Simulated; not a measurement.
# TiBr2: from a guess to a relaxed structure

The task: take a trial cell of TiBr2 to zero force and stress.

Computed with an electronic-structure code (DFT PBE, scalar-relativistic, plane waves, PAW, unless a step's input says otherwise).

## Step 1: The structure to begin with

Symmetry: Fm-3m, No. 225, cubic system. Conventional cell: a = 7.298 Å, b = 7.298 Å, c = 7.298 Å, α = 90.00°, β = 90.00°, γ = 90.00°. Ti (site symmetry m-3m) has 8 Br at 3.16 Å in its first shell of neighbours. Br (site symmetry -43m) has 4 Ti at 3.16 Å in its first shell of neighbours.

Structure file:

```xyz
3
Lattice="0.0000 3.6492 3.6492 3.6492 0.0000 3.6492 3.6492 3.6492 0.0000" Properties=species:S:1:pos:R:3 pbc="T T T"
Ti    3.6492    3.6492    3.6492
Br    1.8246    1.8246    1.8246
Br    5.4738    5.4738    5.4738
```

The cell is invented: random cell by space group and Wyckoff sites (Fm-3m, No. 225). Its size is a rough estimate.

## Step 2: A first look at the guess

The input, input.yaml:

```yaml
crystal:
  lattice:
    - [0.0, 3.64919587, 3.64919587]
    - [3.64919587, 0.0, 3.64919587]
    - [3.64919587, 3.64919587, 0.0]
  atoms:
    - { symbol: Ti, position: [0.5, 0.5, 0.5], spin: 1.0 }
    - { symbol: Br, position: [0.25, 0.25, 0.25] }
    - { symbol: Br, position: [0.75, 0.75, 0.75] }
basis:
  ecutwfc: 420
kpoints:
  mp_grid: { grid: [4, 4, 4] }
hamiltonian:
  xc: pbe
scf:
  occupations: { method: gaussian, width: 0.1 }
  lower_state_search: "off"
output:
  forces: true
  stress: true
  eigenvalues: true
  populations: true
magnetization:
  spin_polarized: true
```

Run with:

```bash
$ dft run input.yaml --threads 1 --pin off --max-ram 2560MiB --backend cpu --events-out ev --progress --plain --runs-dir out
```

What it wrote:

```text
Warning: RAYON_NUM_THREADS=1 ignored (pool sized by the plan → 1); use --threads N
Engine: dft, aarch64-unknown-linux-gnu
Pseudopotentials: kind: paw
Pseudopotential: Ti, paw, valence charge 12, recommended cutoff 420 eV (normal), Ti.paw
Pseudopotential: Br, paw, valence charge 7, recommended cutoff 420 eV (normal), Br.paw
Functional definition: PBE
  parameter kappa = 0.804
  parameter beta = 0.06672455060314922
  exchange = pbe_x(kappa = kappa, mu = beta*pi^2/3)
  correlation = pbe_c(beta = beta)
Crystal: 3 atoms, lattice volume = 97.190 Å³
Basis set: ecut = 420 eV, 1917 PW (Γ), exchange–correlation on 72×72×72 points (8 copies of the dense FFT grid, shifted against one another)
Bands: 18, of which v1, the nominal top of the filled ones, is band 13 counted from 1 (12 counted from 0)
Symmetry: 48 space group operations
Space group: Fm-3m (ITA 225), of the structure as read, at distance tolerance 4.6e-5 Å
Magnetic group: BNS 225.116 (UNI 1618), of the structure as read, at distance tolerance 4.6e-5 Å
k-points: 8 of 64
Non-local potential: Ti, projectors of the file, l = 0: 3, l = 1: 2, l = 2: 3, l = 3: 1
Non-local potential: Br, projectors of the file, l = 0: 2, l = 1: 2, l = 2: 2
PAW form: soft (Blöchl's): semilocal exchange-correlation on the pseudo side does not see the compensation charge
PAW one-centre angular grid: Ti, 590 points (default); XC on 64 Gauss nodes
PAW one-centre angular grid: Br, 110 points (default); XC on 64 Gauss nodes
Initial density: superposition of atomic densities (chi_scale 0.1, normalization cell, long waves kept (reshape's long-wave potential 0.00 eV rms))
Starting moments: Σ|m| = 1 μB on 1 of 3 sites
Initial wavefunctions: pseudopotential atomic-orbital guess
Functional: x = pbe(κ = 0.804, μ = 0.2195149727645171), c = pbe(β = 0.06672455060314922)
SCF iter   1: F=—  HF=-8071.448325 eV  |F-HF|=—  |Δ(HF+E_count)|=         —  Δρ=1.43e-1 (↑1.43e-1 ↓5.88e-2)  dr2=7.34e1  dr2_m=1.89e0  M=2.331 μB ∫|m|=3.026 μB  β_m=1.00  ethr=3.10e-3  ⟨swp⟩=5.8  Hψ=1296  notcnv=0
preconditioner: auto → none  [insulator: Δε(μ)=0.136 eV  Ē_g=5.232 eV  σ=0.100 eV  W_gap=0.60  n_scr=14 (ndim 8)  ℏωp=16.0 eV  f_vac=0.052  D(μ)=2.18/eV (n_scr^D=14)  ε∞_Penn≈10.3]
SCF iter   2: F=—  HF=-8079.377145 eV  |F-HF|=—  |Δ(HF+E_count)|=    7.93e0  Δρ=1.39e-1 (↑1.39e-1 ↓3.16e-2)  dr2=4.66e1  dr2_m=3.17e0  M=0.297 μB ∫|m|=0.318 μB  β_m=0.30  ethr=3.10e-3  ⟨swp⟩=6.5  Hψ=1097  notcnv=0  defer=3
preconditioner: auto → Kerker (q_TF=auto, 2.190 Å⁻¹)  [metal: Δε(μ)=0.067 eV  Ē_g=8.868 eV  σ=0.100 eV  W_gap=0.35  n_scr=14 (ndim 8)  ℏωp=14.1 eV  f_vac=0.060  D(μ)=2.33/eV (n_scr^D=14)]
spin=Collinear: Kerker preconditioning applied to the charge; magnetization (m = ρ↑ − ρ↓) channel mixes plain (no charge-response kernel on spin).
SCF iter   3: F=—  HF=-8068.903776 eV  |F-HF|=—  |Δ(HF+E_count)|=    1.05e1  Δρ=4.29e-2 (↑4.29e-2 ↓2.06e-2)  dr2=6.03e0  dr2_m=1.44e-1  M=1.899 μB ∫|m|=1.919 μB  β_m=0.30  ethr=3.10e-3  ⟨swp⟩=4.6  Hψ=981  notcnv=0  defer=7
SCF iter   4: F=—  HF=-8068.456705 eV  |F-HF|=—  |Δ(HF+E_count)|=   4.47e-1  Δρ=3.09e-2 (↑3.09e-2 ↓2.02e-2)  dr2=3.60e0  dr2_m=5.15e-2  M=1.969 μB ∫|m|=2.026 μB  β_m=1.00  ethr=3.10e-3  ⟨swp⟩=2.5  Hψ=468  notcnv=0  defer=8
SCF iter   5: F=—  HF=-8067.891215 eV  |F-HF|=—  |Δ(HF+E_count)|=   5.65e-1  Δρ=1.46e-2 (↑7.41e-3 ↓1.46e-2)  dr2=7.24e-1  dr2_m=2.03e-2  M=2.000 μB ∫|m|=2.136 μB  β_m=1.00  ethr=3.10e-3  ⟨swp⟩=4.1  Hψ=674  notcnv=0  defer=7
SCF iter   6: F=—  HF=-8067.774872 eV  |F-HF|=—  |Δ(HF+E_count)|=   1.16e-1  Δρ=6.70e-3 (↑2.36e-3 ↓6.70e-3)  dr2=1.15e-1  dr2_m=6.86e-3  M=2.000 μB ∫|m|=2.176 μB  β_m=1.00  ethr=2.79e-3  ⟨swp⟩=2.3  Hψ=452  notcnv=0  defer=8
SCF iter   7: F=—  HF=-8067.781000 eV  |F-HF|=—  |Δ(HF+E_count)|=   6.13e-3  Δρ=2.55e-3 (↑2.19e-3 ↓2.55e-3)  dr2=1.50e-2  dr2_m=1.84e-3  M=2.000 μB ∫|m|=2.194 μB  β_m=0.30  ethr=4.41e-4  ⟨swp⟩=2.2  Hψ=392  notcnv=0  defer=8
Mixer restart at iter 7: flushing history
spin-set hold released at iteration 7 (site moments contracting): the magnetisation degrees of freedom join the quasi-Newton model from the next iteration; the mixer history was flushed
SCF iter   8: F=—  HF=-8067.801069 eV  |F-HF|=—  |Δ(HF+E_count)|=   2.01e-2  Δρ=2.00e-3 (↑2.00e-3 ↓1.78e-3)  dr2=6.21e-3  dr2_m=1.59e-3  M=2.000 μB ∫|m|=2.199 μB  β_m=0.65  ethr=5.76e-5  ⟨swp⟩=1.2  Hψ=340  notcnv=0  defer=8
SCF iter   9: F=—  HF=-8067.823656 eV  |F-HF|=—  |Δ(HF+E_count)|=   2.26e-2  Δρ=4.60e-4 (↑4.60e-4 ↓4.25e-4)  dr2=1.24e-3  dr2_m=1.17e-6  M=2.000 μB ∫|m|=2.202 μB  β_m=0.62  ethr=2.39e-5  ⟨swp⟩=2.4  Hψ=519  notcnv=0  defer=8
SCF iter  10: F=—  HF=-8067.823872 eV  |F-HF|=—  |Δ(HF+E_count)|=   2.16e-4  Δρ=2.13e-4 (↑2.13e-4 ↓1.93e-4)  dr2=3.93e-4  dr2_m=1.55e-6  M=2.000 μB ∫|m|=2.204 μB  β_m=0.81  ethr=4.78e-6  ⟨swp⟩=1.8  Hψ=353  notcnv=0  defer=8
SCF iter  11: F=—  HF=-8067.824449 eV  |F-HF|=—  |Δ(HF+E_count)|=   5.77e-4  Δρ=7.36e-5 (↑7.36e-5 ↓6.42e-5)  dr2=4.56e-5  dr2_m=5.28e-7  M=2.000 μB ∫|m|=2.205 μB  β_m=0.90  ethr=1.51e-6  ⟨swp⟩=2.1  Hψ=386  notcnv=0  defer=8
SCF iter  12: F=—  HF=-8067.824543 eV  |F-HF|=—  |Δ(HF+E_count)|=   9.38e-5  Δρ=2.96e-5 (↑2.96e-5 ↓2.87e-5)  dr2=8.46e-6  dr2_m=7.33e-9  M=2.000 μB ∫|m|=2.205 μB  β_m=0.95  ethr=1.75e-7  ⟨swp⟩=1.9  Hψ=346  notcnv=0  defer=8
SCF iter  13: F=—  HF=-8067.824559 eV  |F-HF|=—  |Δ(HF+E_count)|=   1.66e-5  Δρ=8.63e-6 (↑8.30e-6 ↓8.63e-6)  dr2=4.24e-7  dr2_m=3.71e-9  M=2.000 μB ∫|m|=2.205 μB  β_m=0.98  ethr=3.25e-8  ⟨swp⟩=2.2  Hψ=403  notcnv=0  defer=8
SCF iter  14: F=-8067.824560 eV  HF=-8067.824560 eV  |F-HF|=2.16e-8  |Δ(HF+E_count)|=   8.78e-7  Δρ=1.58e-6 (↑1.58e-6 ↓1.57e-6)  dr2=6.83e-9  dr2_m=3.57e-10  M=2.000 μB ∫|m|=2.205 μB  ethr=3.85e-10  ⟨swp⟩=8.4  Hψ=1476  notcnv=0
SCF 1 converged in 14 iterations: F = -8067.824560 eV  dr2 = 6.83e-9
SCF converged after 14 iterations
Magnetization: 2.0000 μB (14.0000 up, 12.0000 down)
Absolute magnetization: 2.2032 μB (∫|ρ↑−ρ↓|, with the PAW one-centre terms)
Spin contamination: 0.0122 ħ² per cell (⟨S²⟩ above its minimum at these occupations)
Per-site moments (μB) at R_I (Å): [(1.8273271977851246, 1.303622234807168), (-0.04443848497161724, 1.303622234807168), (-0.04443848497161725, 1.303622234807168)]
Free energy (F): -8067.824560 eV
Harris-Foulkes:  -8067.824560 eV  (|F-HF|=2.16e-8)
Internal energy: -8067.824560 eV  (E = F + TS)
E sigma→0 (E₀):  -8067.824560 eV
Fermi energy:    4.659926 eV
--- Per-component energies (eV) ---
  E_band       = -300.102869
  E_kinetic    = 530.563112
  E_local      = -1778.589270  (includes V_loc(G=0)·N_el)
  E_nonlocal   = 154.240569
  E_hartree    = 656.898820
  E_xc         = -621.820944
  E_vxc        = -322.813085  (∫ρ·V_xc dr)
  E_paw        = -5543.402352  (= ΣΔE_a)
  E_vpaw       = -197.300545  (= ΣTr[D̂ρ^β])
  E_aug_tail   = 0.000106  (compensation charges beyond the density's cutoff)
  E_ewald      = -1465.714600
  E_smearing   = -0.000000  (= −TS)
  E_closure    = -0.000000  (closes the sum)
  Σ components = -8067.824560   (vs F -8067.824560, Δ=0.00e0)
--- Forces (eV/Å), atoms counted from 1 ---
  atom   1  Ti     0.00000000    -0.00000000    -0.00000000
  atom   2  Br    -0.00000000    -0.00000000     0.00000000
  atom   3  Br    -0.00000000     0.00000000    -0.00000000
  max |Σ_I F_I| component: 1.62e-17 eV/Å
--- Stress (GPa, compression-positive) ---
       -6.547329       0.000000       0.000000
        0.000000      -6.547329      -0.000000
       -0.000000       0.000000      -6.547329
  P = ⅓ Tr σ = -6.5473 GPa (-65.473 kbar)
--- Band table (eV; the first three rows and the last of 16) ---
  k-point 0 ↑: bands = ["-53.5637", "-29.8370", "-29.8370", "-29.8370", "-10.9856", "-10.1105", "0.4324", "0.4324", "0.4324", "2.1935", "2.1935", "2.1935", "4.0530", "4.0530", "5.3302", "5.8185", "5.8185", "5.8185"]
  k-point 1 ↑: bands = ["-53.5637", "-29.8374", "-29.8371", "-29.8371", "-10.8510", "-10.2381", "0.5941", "0.6052", "0.6052", "1.3761", "1.7800", "1.7800", "4.1736", "4.1736", "5.3590", "5.6987", "5.6987", "6.7041"]
  k-point 2 ↑: bands = ["-53.5637", "-29.8379", "-29.8371", "-29.8371", "-10.5512", "-10.5289", "0.5602", "0.9861", "0.9861", "1.0191", "1.2180", "1.2180", "4.2031", "4.2031", "5.0752", "5.6424", "5.6424", "7.7790"]
  k-point 7 ↓: bands = ["-51.9295", "-28.2077", "-28.2077", "-28.2073", "-10.5683", "-10.5683", "-0.2983", "-0.0584", "1.1267", "1.1267", "2.3517", "2.6372", "5.9908", "5.9908", "6.3063", "6.5849", "6.5902", "8.4987"]
--- Löwdin populations: 3 sites ---
  site symbol       q [e]    m [muB]
     0     Ti     11.0574     2.0951
     1     Br      7.4211    -0.0580
     2     Br      7.4211    -0.0580
  spilling = 0.003859 (of n_electrons = 26.000000)
```

Run time: 2.9 s. Hardware: 1 thread of Arm Neoverse V2, shared host; peak memory 0.33 GiB.

By site:

```tsv
atom	moment in the atom's sphere (μB)	Löwdin electrons
Ti1	1.83	11.06
Br2	-0.04	7.42
Br3	-0.04	7.42
```

The probe gives pressure -6.5 GPa, largest force 0.00 eV/Å, gap on this mesh 0.80 eV. A cheap, loose relaxation comes first.

(Continued in part 2 of 3.)
